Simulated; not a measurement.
# IrO: magnetic states, part 3 of 4

The task, for IrO: relax the cell, then find which magnetic order is lowest.

DFT PBE, scalar-relativistic, plane waves, PAW for the base; runs at other levels say so in their headings and inputs. Earlier steps stand in the parts before. Steps at another level of theory say so in their titles or inputs.

**5. Magnetic start: large parallel starting moments**

Contents of input.yaml:

```yaml
crystal:
  lattice:
    - [3.2230464679, 0.0, 0.0]
    - [-1.611523234, 2.7912401188, 0.0]
    - [0.0, 0.0, 5.3388651847]
  atoms:
    - { symbol: Ir, position: [0.0, 0.0, 0.0], spin: 2.5 }
    - { symbol: Ir, position: [0.0, 0.0, 0.5], spin: 2.5 }
    - { symbol: O, position: [0.3333333333, 0.6666666667, 0.25] }
    - { symbol: O, position: [0.6666666667, 0.3333333333, 0.75] }
basis:
  ecutwfc: 420
kpoints:
  mp_grid: { grid: [18, 18, 8] }
hamiltonian:
  xc: pbe
scf:
  occupations: { method: gaussian, width: 0.1 }
  lower_state_search: "off"
output:
  forces: true
  stress: true
  eigenvalues: true
  populations: true
magnetization:
  spin_polarized: true
```

Run with:

```bash
> dft run input.yaml --threads 1 --pin off --max-ram 2560MiB --backend cpu --events-out ev --progress --plain --runs-dir out
```

What it wrote (excerpt; [...] marks lines left out):

```text
Warning: RAYON_NUM_THREADS=1 ignored (pool sized by the plan → 1); use --threads N
[...]
Pseudopotentials: kind: paw
Pseudopotential: Ir, paw, valence charge 17, recommended cutoff 420 eV (normal), Ir.paw
Pseudopotential: O, paw, valence charge 6, recommended cutoff 420 eV (normal), O.paw
Functional definition: PBE
[...]
Crystal: 4 atoms, lattice volume = 48.030 Å³
Basis set: ecut = 420 eV, 953 PW (Γ), exchange–correlation on 48×48×72 points (8 copies of the dense FFT grid, shifted against one another)
[...]
WARN: the starting moments were not kept: the SCF closed with an absolute magnetisation of 2.9e-6 μB, where they sum to 5 μB in size (2 sites). That is at most 0.1 of that sum. Measured as dr2_m measures the in/out step, that magnetisation stands 1.7e-12 eV from none, at or under the [...]
  atom   2  Ir     0.00000000    -0.00000000     0.00000000
  atom   3  O      0.00000000     0.00000000     0.00000000
  atom   4  O     -0.00000000     0.00000000     0.00000000
[...]
--- Stress (GPa, compression-positive) ---
        0.012932      -0.000000       0.000000
       -0.000000       0.012932       0.000000
        0.000000       0.000000       0.005520
  P = ⅓ Tr σ = 0.0105 GPa (0.105 kbar)
--- Band table (eV; the first three rows and the last of 370) ---
[...]
--- Löwdin populations: 4 sites ---
  site symbol       q [e]    m [muB]
     0     Ir     16.2471     0.0000
     1     Ir     16.2471     0.0000
     2      O      6.6568    -0.0000
     3      O      6.6568    -0.0000
  spilling = 0.004178 (of n_electrons = 46.000000)
```

Run time: 19 s. Hardware: 1 thread of Intel Xeon 6975P-C (Granite Rapids), shared host; peak memory 0.64 GiB.

Read-out: -6249.2857 eV/atom at zero smearing, pressure 0.01 GPa and no gap on the mesh. The moments have vanished. The log warns that the starting moments were lost.

**6. Start: antiferromagnetic in the cell, signs +-**

input.yaml: that of step 5 with these lines changed.

```diff
@@ -6,4 +6,4 @@
   atoms:
-    - { symbol: Ir, position: [0.0, 0.0, 0.0], spin: 2.5 }
-    - { symbol: Ir, position: [0.0, 0.0, 0.5], spin: 2.5 }
+    - { symbol: Ir, position: [0.0, 0.0, 0.0], spin: 1.0 }
+    - { symbol: Ir, position: [0.0, 0.0, 0.5], spin: -1.0 }
     - { symbol: O, position: [0.3333333333, 0.6666666667, 0.25] }
```

Run with:

```bash
> dft run input.yaml --threads 1 --pin off --max-ram 2560MiB --backend cpu --events-out ev --progress --plain --runs-dir out
```

What it wrote (excerpt; [...] marks lines left out):

```text
Warning: RAYON_NUM_THREADS=1 ignored (pool sized by the plan → 1); use --threads N
[...]
Pseudopotentials: kind: paw
Pseudopotential: Ir, paw, valence charge 17, recommended cutoff 420 eV (normal), Ir.paw
Pseudopotential: O, paw, valence charge 6, recommended cutoff 420 eV (normal), O.paw
Functional definition: PBE
[...]
Crystal: 4 atoms, lattice volume = 48.030 Å³
Basis set: ecut = 420 eV, 953 PW (Γ), exchange–correlation on 48×48×72 points (8 copies of the dense FFT grid, shifted against one another)
[...]
WARN: the starting moments were not kept: the SCF closed with an absolute magnetisation of 2.0e-6 μB, where they sum to 2 μB in size (2 sites). That is at most 0.1 of that sum. Measured as dr2_m measures the in/out step, that magnetisation stands 7.8e-13 eV from none, at or under the [...]
  atom   2  Ir     0.00000000     0.00000000     0.00000000
  atom   3  O     -0.00000000     0.00000000     0.00000085
  atom   4  O     -0.00000000    -0.00000000    -0.00000085
[...]
--- Stress (GPa, compression-positive) ---
        0.012933      -0.000000       0.000000
       -0.000000       0.012933      -0.000000
        0.000000      -0.000000       0.005565
  P = ⅓ Tr σ = 0.0105 GPa (0.105 kbar)
--- Band table (eV; the first three rows and the last of 532) ---
[...]
--- Löwdin populations: 4 sites ---
  site symbol       q [e]    m [muB]
     0     Ir     16.2471     0.0000
     1     Ir     16.2471    -0.0000
     2      O      6.6568    -0.0000
     3      O      6.6568    -0.0000
  spilling = 0.004178 (of n_electrons = 46.000000)
```

Run time: 33 s. Hardware: 1 thread of Intel Xeon 6975P-C (Granite Rapids), shared host; peak memory 0.75 GiB.

Read-out: -6249.2857 eV/atom at zero smearing, pressure 0.01 GPa and no gap on the mesh. The moments have vanished. The log warns that the starting moments were lost.

**7. The magnetic starts in order of energy**

All runs keep the base geometry. Signs run over the atoms with starting moments. Energies are extrapolated to zero smearing. Site moments are spin moments in atom-centred spheres that scale with the neighbour distance.

```csv
start,ends,energy above the lowest (meV/atom),site moments (μB),gap on the mesh (eV),pressure (GPa),CPU time
no spin,non-magnetic (imposed),0.00,none,metal,0.0,35 s
large parallel starting moments,non-magnetic,0.00,none over 0.05,metal,0.0,19 s
"antiferromagnetic in the cell, signs +-",non-magnetic,0.00,none over 0.05,metal,0.0,33 s
```

**8. Magnetic start with U = 1 eV: large parallel starting moments**

Contents of input.yaml:

```yaml
crystal:
  lattice:
    - [3.2230464679, 0.0, 0.0]
    - [-1.611523234, 2.7912401188, 0.0]
    - [0.0, 0.0, 5.3388651847]
  atoms:
    - { symbol: Ir, position: [0.0, 0.0, 0.0], spin: 2.5 }
    - { symbol: Ir, position: [0.0, 0.0, 0.5], spin: 2.5 }
    - { symbol: O, position: [0.3333333333, 0.6666666667, 0.25] }
    - { symbol: O, position: [0.6666666667, 0.3333333333, 0.75] }
basis:
  ecutwfc: 420
kpoints:
  mp_grid: { grid: [18, 18, 8] }
hamiltonian:
  xc: pbe
  hubbard: { sites: [{ species: Ir, l: d, u_eff: 1.0 }] }
scf:
  occupations: { method: gaussian, width: 0.05 }
output:
  forces: true
  stress: true
  eigenvalues: true
  populations: true
  write_density: true
  write_potential: true
  elf: true
  volumetric_format: npy
magnetization:
  spin_polarized: true
```

Run with:

```bash
> dft run input.yaml --threads 1 --pin off --max-ram 2560MiB --backend cpu --events-out ev --progress --plain --runs-dir out
```

What it wrote:

```text
Warning: RAYON_NUM_THREADS=1 ignored (pool sized by the plan → 1); use --threads N
Ir: projections on atomic orbitals take those of the free atom [Kr 4d10 4f14] 5s2 5p6 5d7 6s2, of charge +0.00 (hamiltonian.pseudopotentials.projection_atoms); the dataset's partial waves leave at most 8.4e-5 of an orbital's norm unspanned inside its sphere
O: projections on atomic orbitals take those of the free atom [He] 2s2 2p4, of charge +0.00 (hamiltonian.pseudopotentials.projection_atoms); the dataset's partial waves leave at most 1.9e-8 of an orbital's norm unspanned inside its sphere
Engine: dft, x86_64-unknown-linux-gnu
Pseudopotentials: kind: paw
Pseudopotential: Ir, paw, valence charge 17, recommended cutoff 420 eV (normal), Ir.paw
Pseudopotential: O, paw, valence charge 6, recommended cutoff 420 eV (normal), O.paw
Functional definition: PBE
  parameter kappa = 0.804
  parameter beta = 0.06672455060314922
  exchange = pbe_x(kappa = kappa, mu = beta*pi^2/3)
  correlation = pbe_c(beta = beta)
Crystal: 4 atoms, lattice volume = 48.030 Å³
Basis set: ecut = 420 eV, 953 PW (Γ), exchange–correlation on 48×48×72 points (8 copies of the dense FFT grid, shifted against one another)
Bands: 31, of which v1, the nominal top of the filled ones, is band 23 counted from 1 (22 counted from 0)
Symmetry: 24 space group operations
Space group: P63/mmc (ITA 194), of the structure as read, at distance tolerance 3.6e-5 Å
Magnetic group: BNS 194.263 (UNI 1493), of the structure as read, at distance tolerance 3.6e-5 Å
k-points: 185 of 2592
Non-local potential: Ir, projectors of the file, l = 0: 3, l = 1: 2, l = 2: 2, l = 3: 1
Non-local potential: O, projectors of the file, l = 0: 2, l = 1: 2, l = 2: 1
PAW form: soft (Blöchl's): semilocal exchange-correlation on the pseudo side does not see the compensation charge
PAW one-centre angular grid: Ir, 590 points (default); XC on 64 Gauss nodes
PAW one-centre angular grid: O, 110 points (default); XC on 64 Gauss nodes
Initial density: superposition of atomic densities (chi_scale 0.1, normalization cell, long waves kept (reshape's long-wave potential 0.00 eV rms))
Starting moments: Σ|m| = 5 μB on 2 of 4 sites
Initial wavefunctions: pseudopotential atomic-orbital guess
Functional: x = pbe(κ = 0.804, μ = 0.2195149727645171), c = pbe(β = 0.06672455060314922)
SCF iter   1: F=—  HF=-24996.717952 eV  |F-HF|=—  |Δ(HF+E_count)|=         —  Δρ=1.44e-1 (↑7.83e-2 ↓1.44e-1)  dr2=1.46e1  dr2_m=2.86e0  M=2.038 μB ∫|m|=2.039 μB  β_m=0.30  ethr=3.10e-3  ⟨swp⟩=5.7  Hψ=42279  notcnv=0
preconditioner: auto → Kerker (q_TF=auto, 2.709 Å⁻¹)  [metal: Δε(μ)=0.002 eV  Ē_g=11.182 eV  σ=0.050 eV  W_gap=0.02  n_scr=22 (ndim 8)  ℏωp=29.3 eV  f_vac=0.000  D(μ)=3.57/eV (n_scr^D=36)]
spin=Collinear: Kerker preconditioning applied to the charge; magnetization (m = ρ↑ − ρ↓) channel mixes plain (no charge-response kernel on spin).
SCF iter   2: F=—  HF=-24995.091701 eV  |F-HF|=—  |Δ(HF+E_count)|=    1.63e0  Δρ=7.06e-2 (↑4.21e-2 ↓7.06e-2)  dr2=1.11e0  dr2_m=1.10e0  M=2.499 μB ∫|m|=2.499 μB  β_m=0.30  ethr=3.10e-3  ⟨swp⟩=2.4  Hψ=22053  notcnv=0  defer=932
SCF iter   3: F=—  HF=-24995.216471 eV  |F-HF|=—  |Δ(HF+E_count)|=   1.25e-1  Δρ=4.74e-2 (↑3.52e-2 ↓4.74e-2)  dr2=2.78e-1  dr2_m=5.91e-1  M=2.442 μB ∫|m|=2.443 μB  β_m=0.30  ethr=2.42e-3  ⟨swp⟩=2.0  Hψ=15212  notcnv=0  defer=898
SCF iter   4: F=—  HF=-24995.355359 eV  |F-HF|=—  |Δ(HF+E_count)|=   1.39e-1  Δρ=3.24e-2 (↑3.24e-2 ↓2.53e-2)  dr2=3.48e-2  dr2_m=3.62e-1  M=2.282 μB ∫|m|=2.283 μB  β_m=0.30  ethr=6.05e-4  ⟨swp⟩=2.1  Hψ=18615  notcnv=0  defer=896
SCF iter   5: F=—  HF=-24995.450547 eV  |F-HF|=—  |Δ(HF+E_count)|=   9.52e-2  Δρ=2.30e-2 (↑2.30e-2 ↓2.30e-2)  dr2=1.01e-2  dr2_m=2.26e-1  M=2.143 μB ∫|m|=2.144 μB  β_m=0.30  ethr=7.57e-5  ⟨swp⟩=2.0  Hψ=16996  notcnv=0  defer=884
SCF iter   6: F=—  HF=-24995.512546 eV  |F-HF|=—  |Δ(HF+E_count)|=   6.20e-2  Δρ=1.76e-2 (↑1.76e-2 ↓1.71e-2)  dr2=7.63e-4  dr2_m=1.32e-1  M=2.066 μB ∫|m|=2.067 μB  β_m=0.30  ethr=2.20e-5  ⟨swp⟩=2.3  Hψ=20313  notcnv=0  defer=882
Mixer restart at iter 6: flushing history
spin-set hold released at iteration 6 (site moments contracting): the magnetisation degrees of freedom join the quasi-Newton model from the next iteration; the mixer history was flushed
SCF iter   7: F=—  HF=-24995.547898 eV  |F-HF|=—  |Δ(HF+E_count)|=   3.54e-2  Δρ=1.38e-2 (↑1.38e-2 ↓1.34e-2)  dr2=5.17e-4  dr2_m=8.08e-2  M=1.990 μB ∫|m|=1.992 μB  β_m=0.64  ethr=1.66e-6  ⟨swp⟩=2.0  Hψ=17921  notcnv=0  defer=882
SCF iter   8: F=—  HF=-24995.607430 eV  |F-HF|=—  |Δ(HF+E_count)|=   5.95e-2  Δρ=4.44e-3 (↑4.44e-3 ↓4.43e-3)  dr2=5.30e-4  dr2_m=8.49e-3  M=1.592 μB ∫|m|=1.596 μB  β_m=0.82  ethr=1.12e-6  ⟨swp⟩=2.8  Hψ=22013  notcnv=0  defer=882
SCF iter   9: F=—  HF=-24995.617498 eV  |F-HF|=—  |Δ(HF+E_count)|=   1.01e-2  Δρ=3.82e-3 (↑3.49e-3 ↓3.82e-3)  dr2=2.23e-4  dr2_m=5.82e-3  M=1.434 μB ∫|m|=1.438 μB  β_m=0.45  ethr=1.12e-6  ⟨swp⟩=2.0  Hψ=20459  notcnv=0  defer=866
[... 14 lines left out ...]
SCF 1 converged in 21 iterations: F = -24995.661125 eV  dr2 = 3.25e-10
Initial density: read from a saved state, or passed on in memory by an earlier SCF of this step, an earlier step, the calling program or the single point that the run made first
Starting moments: Σ|m| = 5 μB on 2 of 4 sites; this step starts from the density that it was given
Initial wavefunctions: those read from a saved state, or passed on in memory by an earlier step or the calling program
[... 2 lines left out ...]
preconditioner: auto → Kerker (q_TF=auto, 2.709 Å⁻¹)  [metal: Δε(μ)=0.007 eV  Ē_g=11.213 eV  σ=0.050 eV  W_gap=0.08  n_scr=22 (ndim 8)  ℏωp=29.3 eV  f_vac=0.000  D(μ)=4.57/eV (n_scr^D=54)]
spin=Collinear: Kerker preconditioning applied to the charge; magnetization (m = ρ↑ − ρ↓) channel mixes plain (no charge-response kernel on spin).
[... 3 lines left out ...]
an SCF along what the orbitals of the run's state read of its open shells (or to have them read: on a GPU, or by another smearing), with the run's symmetry operations kept, reached no lower state that the run goes on to. This is no proof of a minimum
[... 2 lines left out ...]
spin=Collinear: Kerker preconditioning applied to the charge; magnetization (m = ρ↑ − ρ↓) channel mixes plain (no charge-response kernel on spin).
[... 2 lines left out ...]
SCF iter   4: F=—  HF=-24995.660745 eV  |F-HF|=—  |Δ(HF+E_count)|=   6.93e-2  Δρ=3.61e-4 (↑3.51e-4 ↓3.61e-4)  dr2=1.24e-5  dr2_m=5.22e-5  M=0.260 μB ∫|m|=0.260 μB  ethr=2.17e-6  ⟨swp⟩=1.0  Hψ=29188  notcnv=0
an SCF towards Hund's moment on open shells that bore less, with the run's symmetry operations kept, reached no lower state that the run goes on to. This is no proof of a minimum
iter 1 solved again at ethr=5.88e-11 eV; its pass at ethr=2.17e-6 eV (dr2=2.70e-8 eV) is discarded
SCF iter   1: F=—  HF=-24995.661125 eV  |F-HF|=—  |Δ(HF+E_count)|=         —  Δρ=6.38e-7 (↑5.27e-7 ↓6.38e-7)  dr2=3.24e-10  dr2_m=3.99e-11  M=0.000 μB ∫|m|=0.000 μB  ethr=5.88e-11  ⟨swp⟩=1.0  Hψ=109908  notcnv=0
spin=Collinear: Kerker preconditioning applied to the charge; magnetization (m = ρ↑ − ρ↓) channel mixes plain (no charge-response kernel on spin).
SCF iter   2: F=—  HF=-24996.161541 eV  |F-HF|=—  |Δ(HF+E_count)|=   5.00e-1  Δρ=5.11e-2 (↑4.07e-2 ↓5.11e-2)  dr2=3.77e0  dr2_m=1.43e-1  M=2.241 μB ∫|m|=2.244 μB  ethr=2.17e-6  ⟨swp⟩=1.0  Hψ=63833  notcnv=0
SCF iter   3: F=—  HF=-24995.583901 eV  |F-HF|=—  |Δ(HF+E_count)|=   5.78e-1  Δρ=1.06e-2 (↑1.06e-2 ↓8.77e-3)  dr2=8.57e-2  dr2_m=1.95e-2  M=2.241 μB ∫|m|=2.243 μB  ethr=6.36e-6  ⟨swp⟩=1.0  Hψ=41819  notcnv=0
SCF iter   4: F=—  HF=-24995.660107 eV  |F-HF|=—  |Δ(HF+E_count)|=   7.62e-2  Δρ=1.39e-3 (↑1.19e-3 ↓1.39e-3)  dr2=1.89e-3  dr2_m=3.23e-4  M=0.368 μB ∫|m|=0.369 μB  ethr=3.94e-6  ⟨swp⟩=1.0  Hψ=36731  notcnv=0
SCF iter   5: F=—  HF=-24995.661008 eV  |F-HF|=—  |Δ(HF+E_count)|=   9.01e-4  Δρ=1.65e-4 (↑1.42e-4 ↓1.65e-4)  dr2=8.34e-6  dr2_m=8.84e-6  M=0.177 μB ∫|m|=0.177 μB  ethr=2.17e-6  ⟨swp⟩=1.0  Hψ=26846  notcnv=0
an SCF towards Hund's moment on open shells that bore less, with the run's symmetry operations kept, reached no lower state that the run goes on to. This is no proof of a minimum
iter 1 solved again at ethr=5.88e-11 eV; its pass at ethr=2.17e-6 eV (dr2=2.70e-8 eV) is discarded
SCF iter   1: F=—  HF=-24995.661125 eV  |F-HF|=—  |Δ(HF+E_count)|=         —  Δρ=6.38e-7 (↑5.27e-7 ↓6.38e-7)  dr2=3.24e-10  dr2_m=3.99e-11  M=0.000 μB ∫|m|=0.000 μB  ethr=5.88e-11  ⟨swp⟩=1.0  Hψ=109908  notcnv=0
spin=Collinear: Kerker preconditioning applied to the charge; magnetization (m = ρ↑ − ρ↓) channel mixes plain (no charge-response kernel on spin).
SCF iter   2: F=—  HF=-24995.696123 eV  |F-HF|=—  |Δ(HF+E_count)|=   3.50e-2  Δρ=2.26e-2 (↑1.89e-2 ↓2.26e-2)  dr2=7.30e-1  dr2_m=2.53e-2  M=2.135 μB ∫|m|=2.137 μB  ethr=2.17e-6  ⟨swp⟩=1.0  Hψ=59550  notcnv=0
```

Wall time 4.5 min (1 thread of Intel Xeon 6975P-C (Granite Rapids), shared host).

Time ran out before the run ended; nothing from it is used below.

**9. Magnetic start with U = 4 eV: no spin polarisation**

Contents of input.yaml:

```yaml
crystal:
  lattice:
    - [3.2230464679, 0.0, 0.0]
    - [-1.611523234, 2.7912401188, 0.0]
    - [0.0, 0.0, 5.3388651847]
  atoms:
    - { symbol: Ir, position: [0.0, 0.0, 0.0] }
    - { symbol: Ir, position: [0.0, 0.0, 0.5] }
    - { symbol: O, position: [0.3333333333, 0.6666666667, 0.25] }
    - { symbol: O, position: [0.6666666667, 0.3333333333, 0.75] }
basis:
  ecutwfc: 420
kpoints:
  mp_grid: { grid: [18, 18, 8] }
hamiltonian:
  xc: pbe
  hubbard: { sites: [{ species: Ir, l: d, u_eff: 4.0 }] }
scf:
  occupations: { method: gaussian, width: 0.05 }
output:
  forces: true
  stress: true
  eigenvalues: true
```

Run with:

```bash
> dft run input.yaml --threads 1 --pin off --max-ram 2560MiB --backend cpu --events-out ev --progress --plain --runs-dir out
```

What it wrote (excerpt; [...] marks lines left out):

```text
Warning: RAYON_NUM_THREADS=1 ignored (pool sized by the plan → 1); use --threads N
Ir: projections on atomic orbitals take those of the free atom [Kr 4d10 4f14] 5s2 5p6 5d7 6s2, of charge +0.00 (hamiltonian.pseudopotentials.projection_atoms); the dataset's partial waves leave at most 8.4e-5 of an orbital's norm unspanned inside its sphere
[...]
  atom   1  Ir     0.00000000     0.00000000     0.00000000
  atom   2  Ir     0.00000000     0.00000000     0.00000000
  atom   3  O      0.00000000     0.00000000     0.00000000
  atom   4  O     -0.00000000    -0.00000000     0.00000000
[...]
--- Stress (GPa, compression-positive) ---
       -0.850562      -0.000000       0.000000
       -0.000000      -0.850562       0.000000
        0.000000       0.000000      13.245686
  P = ⅓ Tr σ = 3.8482 GPa (38.482 kbar)
--- Band table (eV; the first three rows and the last of 185) ---
[...]
Occupation matrices written to <dir>
```

Run time: 12 s. Hardware: 1 thread of Intel Xeon 6975P-C (Granite Rapids), shared host; peak memory 0.63 GiB.

This run gives -6247.9335 eV/atom at zero smearing, pressure 3.85 GPa and no gap on the mesh. The log warns that the count of filled bands differs between k-points.

(Part 3 of 4 ends here.)
